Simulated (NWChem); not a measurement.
imidazole (C$_{3}$H$_{4}$N$_{2}$); SMILES c1c[nH]cn1

Program: NWChem. Pople sets run with spherical d functions. Each level has its own optimisation; frequencies are unscaled. Brackets give each atom's bonded neighbours.

Task: Order these by “r C–N [C(CHN)–N(CC)] (Å)”, lowest first: PBE0/3-21G; PBE0/STO-3G; PBE0/6-31G*.

Result: PBE0/6-31G* (1.371), PBE0/3-21G (1.397), PBE0/STO-3G (1.422)
